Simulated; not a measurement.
**A Zn vacancy in wurtzite ZnO, 95 atoms, charge 0**

Wanted: path and barrier of the jump (PBEsol and HSE06).

All numbers are computed with an electronic-structure code (PAW, plane waves).

### 1 The starting cell

95 atoms (47 Zn, 48 O); a = 9.690 Å, b = 11.189 Å, c = 10.429 Å, α = 90.00°, β = 90.00°, γ = 90.00°. All atoms were shaken off their sites by about 0.02 Å along each axis; atoms next to an added one may be pushed further to make room. Defect site 1: (0.500, 0.417, 0.499).

Plan of the steps: (2) PBEsol relaxation at the single k point (¼, ¼, ¼), on 1 × NVIDIA H100 80GB HBM3 with 4 threads of AMD EPYC 7R13; (3) HSE06 single point at the single k point (¼, ¼, ¼), on 1 × NVIDIA H100 80GB HBM3 with 4 threads of AMD EPYC 7R13; (4) PBEsol band at the single k point (¼, ¼, ¼), on 1 × NVIDIA H100 80GB HBM3 with 4 threads of AMD EPYC 7R13; (5) HSE06 single point at the single k point (¼, ¼, ¼), on 1 × NVIDIA H100 80GB HBM3 with 4 threads of AMD EPYC 7R13.

### 2 Relaxing the atoms with PBEsol

The input, in.yaml:

```yaml
crystal:
  lattice:
    - [9.689772, 0.000000, 0.000000]
    - [0.000000, 11.188785, 0.000000]
    - [0.000000, 0.000000, 10.429038]
  atoms:
    - { symbol: Zn, position: [0.170324, 0.081170, 0.253110] }
    - { symbol: Zn, position: [0.165949, 0.085068, 0.748786] }
    - { symbol: Zn, position: [0.999449, 0.331858, 0.247924] }
    - { symbol: Zn, position: [0.001966, 0.331180, 0.747764] }
    - { symbol: Zn, position: [0.497349, 0.082542, 0.251184] }
    - { symbol: Zn, position: [0.500989, 0.083927, 0.747724] }
    - { symbol: Zn, position: [0.327996, 0.334020, 0.252955] }
    - { symbol: Zn, position: [0.336143, 0.333011, 0.749724] }
    - { symbol: Zn, position: [0.169418, 0.581557, 0.251486] }
    - { symbol: Zn, position: [0.169827, 0.584095, 0.747696] }
    - { symbol: Zn, position: [0.000776, 0.834840, 0.246489] }
    - { symbol: Zn, position: [0.999809, 0.831338, 0.748675] }
    - { symbol: Zn, position: [0.830798, 0.084066, 0.249884] }
    - { symbol: Zn, position: [0.838758, 0.082892, 0.747613] }
    - { symbol: Zn, position: [0.663183, 0.334013, 0.248696] }
    - { symbol: Zn, position: [0.665721, 0.332166, 0.749982] }
    - { symbol: Zn, position: [0.497994, 0.582438, 0.249404] }
    - { symbol: Zn, position: [0.498887, 0.583345, 0.748117] }
    - { symbol: Zn, position: [0.337430, 0.832388, 0.249767] }
    - { symbol: Zn, position: [0.334787, 0.837054, 0.751289] }
    - { symbol: Zn, position: [0.827785, 0.582874, 0.248710] }
    - { symbol: Zn, position: [0.828720, 0.581803, 0.749234] }
    - { symbol: Zn, position: [0.667187, 0.832114, 0.249642] }
    - { symbol: Zn, position: [0.666965, 0.832542, 0.749710] }
    - { symbol: Zn, position: [0.004254, 0.167661, 0.499224] }
    - { symbol: Zn, position: [0.000487, 0.166543, 0.001339] }
    - { symbol: Zn, position: [0.331438, 0.170578, 0.500970] }
    - { symbol: Zn, position: [0.335347, 0.164880, 0.001019] }
    - { symbol: Zn, position: [0.167355, 0.416893, 0.501450] }
    - { symbol: Zn, position: [0.167353, 0.415766, 0.998438] }
    - { symbol: Zn, position: [0.999793, 0.666414, 0.500484] }
    - { symbol: Zn, position: [0.003056, 0.665545, 0.003959] }
    - { symbol: Zn, position: [0.666873, 0.167800, 0.497863] }
    - { symbol: Zn, position: [0.665193, 0.166995, 0.000887] }
    - { symbol: Zn, position: [0.500077, 0.417165, 0.997480] }
    - { symbol: Zn, position: [0.339078, 0.667554, 0.499128] }
    - { symbol: Zn, position: [0.333500, 0.668230, 0.001168] }
    - { symbol: Zn, position: [0.166217, 0.917799, 0.501430] }
    - { symbol: Zn, position: [0.164139, 0.916314, 0.999865] }
    - { symbol: Zn, position: [0.833816, 0.415099, 0.499630] }
    - { symbol: Zn, position: [0.834764, 0.416030, 0.998308] }
    - { symbol: Zn, position: [0.669361, 0.665998, 0.499827] }
    - { symbol: Zn, position: [0.670066, 0.664952, 0.000876] }
    - { symbol: Zn, position: [0.500995, 0.915525, 0.498071] }
    - { symbol: Zn, position: [0.501912, 0.914465, 0.001951] }
    - { symbol: Zn, position: [0.835144, 0.915613, 0.498780] }
    - { symbol: Zn, position: [0.832783, 0.917148, 0.002515] }
    - { symbol: O, position: [0.005358, 0.164580, 0.184571] }
    - { symbol: O, position: [0.999656, 0.166568, 0.689359] }
    - { symbol: O, position: [0.334485, 0.167018, 0.189544] }
    - { symbol: O, position: [0.331051, 0.167624, 0.689493] }
    - { symbol: O, position: [0.167007, 0.417465, 0.190215] }
    - { symbol: O, position: [0.165182, 0.413915, 0.687510] }
    - { symbol: O, position: [0.998322, 0.664938, 0.190717] }
    - { symbol: O, position: [0.997346, 0.666630, 0.691404] }
    - { symbol: O, position: [0.667803, 0.165706, 0.190184] }
    - { symbol: O, position: [0.664741, 0.167531, 0.689512] }
    - { symbol: O, position: [0.501426, 0.419170, 0.183137] }
    - { symbol: O, position: [0.501615, 0.414376, 0.687320] }
    - { symbol: O, position: [0.332669, 0.666835, 0.188622] }
    - { symbol: O, position: [0.333247, 0.665729, 0.688094] }
    - { symbol: O, position: [0.166834, 0.915249, 0.191328] }
    - { symbol: O, position: [0.165410, 0.918507, 0.686735] }
    - { symbol: O, position: [0.835250, 0.413820, 0.188636] }
    - { symbol: O, position: [0.830765, 0.415130, 0.691511] }
    - { symbol: O, position: [0.665471, 0.665797, 0.187667] }
    - { symbol: O, position: [0.666950, 0.666432, 0.692043] }
    - { symbol: O, position: [0.502543, 0.915608, 0.190880] }
    - { symbol: O, position: [0.498405, 0.914365, 0.687307] }
    - { symbol: O, position: [0.833434, 0.914347, 0.190685] }
    - { symbol: O, position: [0.836398, 0.913924, 0.687999] }
    - { symbol: O, position: [0.169681, 0.081579, 0.436089] }
    - { symbol: O, position: [0.163130, 0.084155, 0.942602] }
    - { symbol: O, position: [0.003143, 0.332256, 0.440095] }
    - { symbol: O, position: [0.002765, 0.331467, 0.935323] }
    - { symbol: O, position: [0.500889, 0.083129, 0.436147] }
    - { symbol: O, position: [0.502797, 0.082696, 0.942018] }
    - { symbol: O, position: [0.334175, 0.334234, 0.440347] }
    - { symbol: O, position: [0.332099, 0.335294, 0.939323] }
    - { symbol: O, position: [0.170099, 0.587072, 0.437700] }
    - { symbol: O, position: [0.167624, 0.580904, 0.939024] }
    - { symbol: O, position: [0.998371, 0.834251, 0.439642] }
    - { symbol: O, position: [0.994405, 0.836746, 0.937931] }
    - { symbol: O, position: [0.837529, 0.084456, 0.439782] }
    - { symbol: O, position: [0.832862, 0.083946, 0.938581] }
    - { symbol: O, position: [0.670017, 0.335237, 0.436358] }
    - { symbol: O, position: [0.666931, 0.333572, 0.937300] }
    - { symbol: O, position: [0.500255, 0.583970, 0.441176] }
    - { symbol: O, position: [0.499255, 0.587806, 0.936181] }
    - { symbol: O, position: [0.331460, 0.833226, 0.440721] }
    - { symbol: O, position: [0.330880, 0.832688, 0.938977] }
    - { symbol: O, position: [0.831619, 0.584638, 0.439110] }
    - { symbol: O, position: [0.833088, 0.582116, 0.942313] }
    - { symbol: O, position: [0.668598, 0.830744, 0.436068] }
    - { symbol: O, position: [0.666460, 0.834940, 0.940723] }
  symmetry: { detect: false }
kpoints:
  mp_grid: { grid: [1, 1, 1], shift: [0.25, 0.25, 0.25] }
hamiltonian:
  xc: pbesol
scf:
  occupations: { method: fermi_dirac, width: 0.01 }
relax:
  f_tol: 0.03
  max_steps: 80
  escape_saddle: false
  adjacent_minimum: "off"
output:
  forces: true
  eigenvalues: true
  populations: true
```

Launch:

```sh
$ dft run in.yaml --threads 4 --pin off --max-ram 42750MiB --runs-dir r --events-out ev --progress --plain --backend cuda --devices 0, --max-vram 37GiB
```

Standard output:

```text
Pseudopotentials: kind: paw
Functional definition: PBEsol
  exchange = pbesol_x
  correlation = pbesol_c
Crystal: 95 atoms, lattice volume = 1130.683 Å³
Basis set: ecut = 420 eV, 22135 PW (Γ), exchange–correlation on 144×150×144 points (8 copies of the dense FFT grid, shifted against one another)
Bands: 521, of which v1, the nominal top of the filled ones, is band 426 counted from 1 (425 counted from 0)
Symmetry: 1 space group operations
k-points: 1
Non-local potential: Zn, projectors of the file, l = 0: 2, l = 1: 2, l = 2: 3, l = 3: 1
Non-local potential: O, projectors of the file, l = 0: 2, l = 1: 2, l = 2: 1
PAW form: soft (Blöchl's): semilocal exchange-correlation on the pseudo side does not see the compensation charge
PAW frozen core: Zn, regenerated for the run's functional, and the local potential with it (the file was generated under x = pbe(κ = 0.804, μ = 0.2195149727645171), c = pbe(β = 0.06672455060314922))
PAW frozen core: O, regenerated for the run's functional, and the local potential with it (the file was generated under x = pbe(κ = 0.804, μ = 0.2195149727645171), c = pbe(β = 0.06672455060314922))
PAW one-centre angular grid: Zn, 590 points (default); XC on 64 Gauss nodes
PAW one-centre angular grid: O, 110 points (default); XC on 64 Gauss nodes
Initial density: superposition of atomic densities (neutral atoms: chi_scale 0, normalization atom), corrected by the library's trained network
Initial wavefunctions: pseudopotential atomic-orbital guess
Functional: x = pbesol(κ = 0.804, μ = 0.12345679012345678), c = pbesol(β = 0.046)
SCF iter   1: F=—  HF=-181135.766044 eV  |F-HF|=—  |Δ(HF+E_count)|=         —  Δρ=2.36e-2  dr2=8.11e0  ethr=1.77e-3  ⟨swp⟩=6.0  Hψ=1851  notcnv=0  defer=2
preconditioner: auto → LDOS  [insulator: Δε(μ)=0.083 eV  Ē_g=12.508 eV  σ=0.010 eV  W_gap=0.97  n_scr=336 (ndim 8)  ℏωp=32.2 eV  f_vac=0.042  D(μ)=6.15/eV (n_scr^D=18)  ε∞_Penn≈7.6  β→1.0]
SCF iter   2: F=—  HF=-181137.195567 eV  |F-HF|=—  |Δ(HF+E_count)|=    1.43e0  Δρ=3.10e-2  dr2=1.21e1  ethr=9.52e-4  ⟨swp⟩=2.0  Hψ=1031  notcnv=0  defer=90
SCF iter   3: F=—  HF=-181135.166682 eV  |F-HF|=—  |Δ(HF+E_count)|=    2.03e0  Δρ=1.90e-2  dr2=4.17e0  ethr=9.52e-4  ⟨swp⟩=2.0  Hψ=604  notcnv=0  defer=90
SCF iter   4: F=—  HF=-181134.756646 eV  |F-HF|=—  |Δ(HF+E_count)|=   4.10e-1  Δρ=1.23e-2  dr2=2.41e0  ethr=4.90e-4  ⟨swp⟩=2.0  Hψ=814  notcnv=0  defer=90
SCF iter   5: F=—  HF=-181134.753186 eV  |F-HF|=—  |Δ(HF+E_count)|=   3.46e-3  Δρ=6.51e-3  dr2=7.14e-1  ethr=2.83e-4  ⟨swp⟩=1.0  Hψ=600  notcnv=0  defer=90
SCF iter   6: F=—  HF=-181134.746169 eV  |F-HF|=—  |Δ(HF+E_count)|=   7.02e-3  Δρ=7.62e-3  dr2=1.04e0  ethr=8.37e-5  ⟨swp⟩=1.0  Hψ=431  notcnv=0  defer=90
SCF iter   7: F=—  HF=-181134.703857 eV  |F-HF|=—  |Δ(HF+E_count)|=   4.23e-2  Δρ=2.94e-3  dr2=1.63e-1  ethr=8.37e-5  ⟨swp⟩=2.0  Hψ=435  notcnv=0  defer=90
SCF iter   8: F=—  HF=-181134.693964 eV  |F-HF|=—  |Δ(HF+E_count)|=   9.89e-3  Δρ=1.20e-3  dr2=2.01e-2  ethr=1.92e-5  ⟨swp⟩=2.0  Hψ=448  notcnv=0  defer=90
SCF iter   9: F=—  HF=-181134.691020 eV  |F-HF|=—  |Δ(HF+E_count)|=   2.94e-3  Δρ=8.72e-4  dr2=9.30e-3  ethr=2.36e-6  ⟨swp⟩=1.0  Hψ=521  notcnv=0  defer=90
SCF iter  10: F=—  HF=-181134.690362 eV  |F-HF|=—  |Δ(HF+E_count)|=   6.58e-4  Δρ=5.23e-4  dr2=3.74e-3  ethr=1.09e-6  ⟨swp⟩=3.0  Hψ=826  notcnv=0  defer=90
SCF iter  11: F=—  HF=-181134.689903 eV  |F-HF|=—  |Δ(HF+E_count)|=   4.59e-4  Δρ=3.45e-4  dr2=1.69e-3  ethr=4.39e-7  ⟨swp⟩=3.0  Hψ=839  notcnv=0  defer=90
SCF iter  12: F=—  HF=-181134.689758 eV  |F-HF|=—  |Δ(HF+E_count)|=   1.45e-4  Δρ=1.81e-4  dr2=5.24e-4  ethr=1.99e-7  ⟨swp⟩=2.0  Hψ=813  notcnv=0  defer=90
SCF iter  13: F=—  HF=-181134.689708 eV  |F-HF|=—  |Δ(HF+E_count)|=   5.06e-5  Δρ=1.18e-4  dr2=1.98e-4  ethr=6.15e-8  ⟨swp⟩=2.0  Hψ=432  notcnv=0  defer=90
SCF iter  14: F=—  HF=-181134.689688 eV  |F-HF|=—  |Δ(HF+E_count)|=   1.97e-5  Δρ=8.64e-5  dr2=8.93e-5  ethr=2.32e-8  ⟨swp⟩=3.0  Hψ=811  notcnv=0  defer=90
SCF iter  15: F=—  HF=-181134.689684 eV  |F-HF|=—  |Δ(HF+E_count)|=   4.23e-6  Δρ=6.20e-5  dr2=4.64e-5  ethr=1.05e-8  ⟨swp⟩=2.0  Hψ=813  notcnv=0  defer=90
SCF iter  16: F=-181134.689663 eV  HF=-181134.689680 eV  |F-HF|=1.69e-5  |Δ(HF+E_count)|=   4.04e-6  Δρ=3.90e-5  dr2=1.78e-5  ethr=2.64e-9  ⟨swp⟩=9.0  Hψ=2805  notcnv=0
SCF 1 converged in 16 iterations: F = -181134.689663 eV  dr2 = 1.78e-5
relax step   1: F+E_penalty+E_count = -181134.68966262 eV  Δ(F+E_penalty+E_count) = +0.000e0 eV  max|allowed force component| = 1.083e0 eV/Å  Δτ_max = 0.0000 Å  (16 SCF iters, dr2 threshold 2.25e-5 eV, accepted)
Initial density: handed on by an earlier stage of this run
Initial wavefunctions: those handed on with the density
iter 1 solved again at ethr=8.09e-5 eV; its pass at ethr=3.10e-3 eV (dr2=6.90e-1 eV) is discarded
SCF iter   1: F=—  HF=-181135.351993 eV  |F-HF|=—  |Δ(HF+E_count)|=         —  Δρ=6.99e-3  dr2=6.93e-1  ethr=8.09e-5  ⟨swp⟩=1.0  Hψ=1230  notcnv=0  defer=90
preconditioner: auto → LDOS  [insulator: Δε(μ)=0.047 eV  Ē_g=12.586 eV  σ=0.010 eV  W_gap=0.82  n_scr=336 (ndim 8)  ℏωp=32.2 eV  f_vac=0.038  D(μ)=32.44/eV (n_scr^D=224)  ε∞_Penn≈7.6  β→1.0]
[... from here the SCF cycle lines were not kept, up to the last twenty ...]
relax step   2: F+E_penalty+E_count = -181135.28296674 eV  Δ(F+E_penalty+E_count) = -5.933e-1 eV  max|allowed force component| = 7.002e-1 eV/Å  Δτ_max = 0.0732 Å  (11 SCF iters, dr2 threshold 7.33e-5 eV, accepted)
preconditioner: auto → LDOS  [insulator: Δε(μ)=0.063 eV  Ē_g=12.604 eV  σ=0.010 eV  W_gap=0.92  n_scr=336 (ndim 8)  ℏωp=32.2 eV  f_vac=0.041  D(μ)=16.00/eV (n_scr^D=80)  ε∞_Penn≈7.5  β→1.0]
relax step   3: F+E_penalty+E_count = -181135.71811222 eV  Δ(F+E_penalty+E_count) = -4.351e-1 eV  max|allowed force component| = 2.177e-1 eV/Å  Δτ_max = 0.2000 Å  (11 SCF iters, dr2 threshold 3.06e-5 eV, accepted)
[... 11 lines left out ...]
relax step   4: F+E_penalty+E_count = -181135.76803082 eV  Δ(F+E_penalty+E_count) = -4.992e-2 eV  max|allowed force component| = 2.654e-2 eV/Å  Δτ_max = 0.0537 Å  (12 SCF iters, dr2 threshold 4.58e-6 eV, accepted)
iter 1 solved again at ethr=1.90e-10 eV; its pass at ethr=3.10e-3 eV (dr2=1.62e-6 eV) is discarded
SCF iter   1: F=—  HF=-181135.768285 eV  |F-HF|=—  |Δ(HF+E_count)|=         —  Δρ=1.16e-5  dr2=1.64e-6  ethr=1.90e-10  ⟨swp⟩=1.0  Hψ=1208  notcnv=0
preconditioner: auto → LDOS  [insulator: Δε(μ)=0.031 eV  Ē_g=12.595 eV  σ=0.010 eV  W_gap=0.65  n_scr=336 (ndim 8)  ℏωp=32.2 eV  f_vac=0.040  D(μ)=57.85/eV (n_scr^D=532)  ε∞_Penn≈7.5  β→1.0]
SCF iter   2: F=—  HF=-181135.768032 eV  |F-HF|=—  |Δ(HF+E_count)|=   2.53e-4  Δρ=1.07e-5  dr2=1.13e-6  ethr=1.90e-10  ⟨swp⟩=2.0  Hψ=858  notcnv=0
SCF iter   3: F=—  HF=-181135.768032 eV  |F-HF|=—  |Δ(HF+E_count)|=   7.91e-8  Δρ=7.94e-6  dr2=7.92e-7  ethr=1.33e-10  ⟨swp⟩=2.0  Hψ=765  notcnv=0
SCF iter   4: F=—  HF=-181135.768032 eV  |F-HF|=—  |Δ(HF+E_count)|=   7.99e-8  Δρ=5.98e-6  dr2=3.65e-7  ethr=9.29e-11  ⟨swp⟩=2.0  Hψ=805  notcnv=0
SCF iter   5: F=—  HF=-181135.768032 eV  |F-HF|=—  |Δ(HF+E_count)|=   5.76e-8  Δρ=4.09e-6  dr2=1.60e-7  ethr=4.29e-11  ⟨swp⟩=2.0  Hψ=810  notcnv=0
SCF iter   6: F=-181135.768032 eV  HF=-181135.768032 eV  |F-HF|=8.51e-8  |Δ(HF+E_count)|=   5.18e-9  Δρ=2.56e-6  dr2=8.36e-8  ethr=1.17e-11  ⟨swp⟩=3.0  Hψ=1331  notcnv=0
SCF 5 converged in 6 iterations: F = -181135.768032 eV  dr2 = 8.36e-8
relax step   5: F+E_penalty+E_count = -181135.76803195 eV  Δ(F+E_penalty+E_count) = -1.131e-6 eV  max|allowed force component| = 2.661e-2 eV/Å  Δτ_max = 0.0000 Å  (6 SCF iters, accepted)
SCF converged after 6 iterations
Free energy (F): -181135.768032 eV
Harris-Foulkes:  -181135.768032 eV  (|F-HF|=8.51e-8)
Internal energy: -181135.749451 eV  (E = F + TS)
E sigma→0 (E₀):  -181135.758741 eV
Entropy (-TS):   -0.018581 eV (-0.196 meV/atom)
Fermi energy:    6.907282 eV
--- Per-component energies (eV) ---
  E_band       = 1283.164840
  E_kinetic    = 14517.536242
  E_local      = -95698.248574  (includes V_loc(G=0)·N_el)
  E_nonlocal   = 31475.261206
  E_hartree    = 39248.605436
  E_xc         = -9825.537154
  E_vxc        = -6897.050481  (∫ρ·V_xc dr)
  E_paw        = -91654.043237  (= ΣΔE_a)
  E_vpaw       = -20611.630961  (= ΣTr[D̂ρ^β])
  E_aug_tail   = 0.100382  (compensation charges beyond the density's cutoff)
  E_ewald      = -69238.593252
  E_core_change = 39.169501  (= ΣΔE_core)
  E_smearing   = -0.018581  (= −TS)
  E_closure    = -0.000000  (closes the sum)
  Σ components = -181135.768032   (vs F -181135.768032, Δ=0.00e0)
--- Forces (eV/Å), atoms counted from 1 ---
  atom   1  Zn    -0.00015743    -0.00539441     0.00971788
  atom   2  Zn    -0.00696295    -0.00246198    -0.00011549
[... 4 atoms left out ...]
  atom   7  Zn     0.00451544     0.00275964    -0.02183923
  atom   8  Zn    -0.00444616    -0.01099540     0.01131919
[... 6 atoms left out ...]
  atom  15  Zn    -0.01594399    -0.00142497    -0.02118342
[... 1 atom left out ...]
  atom  17  Zn    -0.00846135    -0.00154944    -0.02268469
  atom  18  Zn     0.00225012     0.01948759     0.00650494
[... 10 atoms left out ...]
  atom  29  Zn    -0.01934031     0.02148946     0.00543906
[... 3 atoms left out ...]
  atom  33  Zn     0.00287201    -0.02529383     0.00385884
[... 8 atoms left out ...]
  atom  42  Zn     0.02526908     0.01015726     0.00522403
[... 14 atoms left out ...]
  atom  57  O     -0.00080422     0.02295165    -0.00916833
  atom  58  O      0.00203649     0.00279995     0.02660919
  atom  59  O     -0.00105500     0.00135512    -0.00930094
[... 18 atoms left out ...]
  atom  78  O      0.01247121    -0.00326766    -0.00384794
[... 7 atoms left out ...]
  atom  86  O     -0.00367220     0.00685109    -0.00685093
  atom  87  O      0.00276973     0.00156191     0.02519327
  atom  88  O     -0.00598339    -0.01085667     0.00131175
[... 7 atoms left out ...]
  max |Σ_I F_I| component: 1.11e-4 eV/Å
--- Band table (eV) ---
  k-point 0: bands = [... 414 lower levels ..., "6.3845", "6.4063", "6.4613", "6.4956", "6.5316", "6.5483", "6.5900", "6.6263", "6.6896", "6.7256", "6.8041", "6.8918", "6.9228", "8.7317", "9.8139", "9.9954", "10.0987", "10.7545", "10.8157", "10.9659", "11.2271", "11.4248", "11.4947", "11.7602", ... 83 higher levels ...]
--- Relaxed structure (5 steps of the walk, 5 accepted, 0 SCFs on fresh bases) ---
  F+E_penalty+E_count = -181135.76803195 eV   max|allowed force component| = 2.661e-2 eV/Å
  atoms:
    - { symbol: Zn, position: [0.16797398403027325, 0.08446887697901742, 0.2511528896901178] }
    - { symbol: Zn, position: [0.1661771888331304, 0.08336058760363421, 0.7499495301535803] }
[... 4 atoms left out ...]
    - { symbol: Zn, position: [0.33596191261286484, 0.33463078303894694, 0.25139640777201333] }
    - { symbol: Zn, position: [0.33554412672231876, 0.33330134333574485, 0.7440023409331602] }
[... 6 atoms left out ...]
    - { symbol: Zn, position: [0.6634685921325573, 0.33476076580447034, 0.25191792206157115] }
[... 1 atom left out ...]
    - { symbol: Zn, position: [0.5001661956811356, 0.5795336581818119, 0.2514934831848905] }
    - { symbol: Zn, position: [0.501252472380397, 0.5815222782426616, 0.7445439400096489] }
[... 40 atoms left out ...]
    - { symbol: O, position: [0.500436901088576, 0.4164811611936401, 0.7083955633699385] }
[... 18 atoms left out ...]
    - { symbol: O, position: [0.31689518787156057, 0.324742811812927, 0.43190253752077] }
[... 7 atoms left out ...]
    - { symbol: O, position: [0.681614851136116, 0.32554059895156406, 0.4329383548273172] }
[... 1 atom left out ...]
    - { symbol: O, position: [0.5005284891101542, 0.5987146054882613, 0.432081570969531] }
[... 7 atoms left out; the next input holds them all, rounded ...]
--- Löwdin populations: 95 sites ---
  site symbol       q [e]
     0     Zn     10.5765
     1     Zn     10.5739
[... 4 atoms left out ...]
     6     Zn     10.5583
     7     Zn     10.5563
[... 6 atoms left out ...]
    14     Zn     10.5533
[... 1 atom left out ...]
    16     Zn     10.5556
    17     Zn     10.5556
[... 40 atoms left out ...]
    58      O      7.1908
[... 18 atoms left out ...]
    77      O      7.1789
[... 7 atoms left out ...]
    85      O      7.1528
[... 1 atom left out ...]
    87      O      7.1705
[... 7 atoms left out ...]
  spilling = 0.009926 (of n_electrons = 852.000000)
```

Wall time 9.8 s (1 × NVIDIA H100 80GB HBM3 with 4 threads of AMD EPYC 7R13, shared host); peak host memory 1.5 GiB.

Recorded steps of the relaxation:

```csv
accepted step,energy change (eV),largest force component (eV/Å),SCF cycles
1,0.000,1.083,16
2,-0.593,0.700,11
3,-1.028,0.218,11
4,-1.078,0.027,12
5,-1.078,0.027,6
```

Largest shifts, less the median shift:

```csv
atom,shift (Å),dx,dy,dz
O59,0.221,-0.014,0.021,0.220
O78,0.220,-0.170,-0.108,-0.088
O88,0.188,0.000,0.163,-0.095
O86,0.160,0.110,-0.111,-0.036
O48,0.089,-0.052,0.027,0.067
O83,0.077,0.056,-0.043,0.031
Zn7,0.077,0.075,0.005,-0.016
Zn35,0.069,0.000,-0.011,-0.069
```

Distances from the vacant site:

```csv
atom,before (Å),after (Å),own shift (Å)
O86,1.994,2.148,0.160
O88,1.967,2.154,0.190
O78,1.952,2.168,0.217
O59,1.961,2.181,0.221
Zn8,3.197,3.150,0.060
Zn18,3.196,3.154,0.048
Zn17,3.199,3.162,0.044
Zn15,3.191,3.163,0.035
```

Some levels are filled in part, so no gap can be read from this run.

(Part 1 of 4 ends here.)
